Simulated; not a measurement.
# FGeH3OSi: rigid torsion scan from a Python script

A script is to give a rigid torsion scan; the system is FGeH3OSi.

Computed with an electronic-structure code through its Python package. Level of theory: PBE0/def2-SVP.

## Step 1: The structure

Bond lengths: F1–Ge2 1.819 Å, Ge2–O3 1.811 Å, O3–Si4 1.767 Å, Si4–H5 1.490 Å, Si4–H6 1.510 Å, Si4–H7 1.426 Å. Angles: F1–Ge2–O3 111.0°, Ge2–O3–Si4 103.2°, O3–Si4–H5 105.6°, O3–Si4–H6 107.0°, O3–Si4–H7 113.0°, H5–Si4–H6 106.7°, H5–Si4–H7 112.0°, H6–Si4–H7 112.2°.

No structure file is read: the coordinates are typed or built in the script.

## Step 2: The code

Input file run_torsion.py:

```python
# -*- coding: utf-8 -*-
'''Rigid torsion scan of FGeH3OSi.'''

import dft
from ase import Atoms

params = {
    'basis_set': 'def2-SVP',
    'xc': 'PBE0',
    'force_tol': 0.02,
}


def main():
    atoms = Atoms(['F', 'Ge', 'O', 'Si', 'H', 'H', 'H'], positions=[
        (1.3507, -2.2279, 0.987),
        (-0.3522, -1.5907, 1.049),
        (-0.8135, -0.8204, -0.5235),
        (-0.1091, 0.7961, -0.403),
        (-0.492, 1.4938, -1.6632),
        (-0.8264, 1.5063, 0.7199),
        (1.3038, 0.7747, -0.2118),
    ])

    # start the scan from a relaxed geometry
    first = (
        dft.Crystal.molecule_from_ase(atoms).calculation()
        .basis(gaussian=params['basis_set'])
        .functional(params['xc'])
        .relax(force_tolerance=params['force_tol'], max_steps=80)
    )
    atoms.positions = first.run().report['positions_ang']

    start = atoms.get_dihedral(4, 3, 2, 1)
    energies = {}
    for turn in range(0, 360, 30):
        turned = atoms.copy()
        turned.set_dihedral(4, 3, 2, 1, start + turn, indices=[0, 1, 2])
        calculation = (
            dft.Crystal.molecule_from_ase(turned).calculation()
            .basis(gaussian=params['basis_set'])
            .functional(params['xc'])
        )
        energies[round((start + turn) % 360)] = calculation.run().report['free_energy_ev']
    floor = min(energies.values())
    print('dihedral H4-Si3-O2-Ge1 (deg)   E - E(min) (kcal/mol)')
    for angle, e in sorted(energies.items()):
        print(f'{angle:8d} {23.060548 * (e - floor):14.3f}  ' + '#' * int(30 * (e - floor) / max(max(energies.values()) - floor, 1e-9)))


if __name__ == '__main__':
    main()
```

## Step 3: The input behind the calls

The package turns the script's settings into the engine's input (first run):

```yaml
crystal:
  periodic: [false, false, false]
  atoms:
    - { symbol: F, position_ang: [1.3507, -2.2279, 0.987] }
    - { symbol: Ge, position_ang: [-0.3522, -1.5907, 1.049] }
    - { symbol: O, position_ang: [-0.8135, -0.8204, -0.5235] }
    - { symbol: Si, position_ang: [-0.1091, 0.7961, -0.403] }
    - { symbol: H, position_ang: [-0.492, 1.4938, -1.6632] }
    - { symbol: H, position_ang: [-0.8264, 1.5063, 0.7199] }
    - { symbol: H, position_ang: [1.3038, 0.7747, -0.2118] }
basis:
  gaussian:
    orbitals: def2-SVP
hamiltonian:
  xc: pbe0
relax:
  f_tol: 0.02
  max_steps: 80
```

## Step 4: Launch

Started as:

```console
> python run_torsion.py
```

Standard output:

```text
dihedral H4-Si3-O2-Ge1 (deg)   E - E(min) (kcal/mol)
      30          0.905  ##################
      60          0.291  #####
      90          0.688  #############
     120          1.137  #######################
     150          0.545  ###########
     180          0.000
     210          0.531  ##########
     240          1.137  #######################
     270          0.702  ##############
     300          0.290  #####
     330          0.890  ##################
     360          1.475  ##############################
```

It took 1.7 min on 1 thread of Arm Neoverse V2, shared host; peak memory 0.27 GiB.

## Step 5: Path of the relaxation of run 0

Step by step:

| step | E - E(step 1) (eV) | largest force component (eV/Å) |
| --- | --- | --- |
| 1 | 0.0000 | 2.7589 |
| 2 | -0.3998 | 1.6242 |
| 3 | -0.5450 | 1.1358 |
| 4 | -0.6698 | 1.0403 |
| 5 | -0.7746 | 0.2890 |
| 6 | -0.8019 | 0.3514 |
| 7 | -0.8180 | 0.0526 |
| 8 | -0.8292 | 0.1564 |
| 9 | -0.8283 | 0.4785 |
| 10 | -0.8380 | 0.0965 |
| 11 | -0.8429 | 0.1172 |
| 12 | -0.8441 | 0.1620 |
| 13 | -0.8473 | 0.0678 |
| 14 | -0.8502 | 0.1963 |
| 15 | -0.8525 | 0.2869 |
| 16 | -0.8624 | 0.0572 |
| 17 | -0.8645 | 0.1010 |
| 18 | -0.8655 | 0.0816 |
| 19 | -0.8658 | 0.0262 |
| 20 | -0.8658 | 0.0057 |

Step 1 is the start. Step 9 was tried and not accepted.

Before: Bond lengths: F1–Ge2 1.819 Å, Ge2–O3 1.811 Å, O3–Si4 1.767 Å, Si4–H5 1.490 Å, Si4–H6 1.510 Å, Si4–H7 1.426 Å. Angles: F1–Ge2–O3 111.0°, Ge2–O3–Si4 103.2°, O3–Si4–H5 105.6°, O3–Si4–H6 107.0°, O3–Si4–H7 113.0°, H5–Si4–H6 106.7°, H5–Si4–H7 112.0°, H6–Si4–H7 112.2°.

After: Bond lengths: F1–Ge2 1.767 Å, Ge2–O3 1.773 Å, O3–Si4 1.679 Å, Si4–H5 1.490 Å, Si4–H6 1.492 Å, Si4–H7 1.492 Å. Angles: F1–Ge2–O3 96.5°, Ge2–O3–Si4 135.3°, O3–Si4–H5 107.5°, O3–Si4–H6 110.6°, O3–Si4–H7 110.6°, H5–Si4–H6 109.2°, H5–Si4–H7 109.3°, H6–Si4–H7 109.5°.

Run 0 is this relaxation; the runs after it count from 1.

## Step 6: What each run gave

From the records of these 12 runs:

```csv
run,turn (°),energy from run 1 (eV),SCF cycles,CPU time (s)
1,0,0.0000,16,2.4
2,30,0.0230,16,2.4
3,60,0.0493,16,2.4
4,90,0.0304,16,2.4
5,120,0.0126,16,2.4
6,150,0.0386,16,2.4
7,180,0.0640,16,2.4
8,210,0.0392,16,2.4
9,240,0.0126,16,2.4
10,270,0.0298,16,2.4
11,300,0.0493,16,2.5
12,330,0.0237,16,2.4
```

## Step 7: What came out

| quantity | value |
| --- | --- |
| runs compared | 12 |
| range of energy | 0.064 eV |
| lowest point, turn (°) | 0 |

In words: The lowest point lies at a turn of 0°, the highest 0.064 eV (6.2 kJ/mol) above it at 180°. The grid can miss the true lowest and highest points, and the rest of the molecule is held rigid. Run 0: The relaxation took 18 moves; the largest shift is 1.004 Å, of atom 1 (F). So large a move can change the bonding: the results belong to the relaxed structure. The scan is rigid and the energies are electronic, in a modest basis. With rigid groups the curve can differ much from the relaxed path, the start wasn't checked as a minimum of this torsion, and equivalent turns needn't return to the same energy.
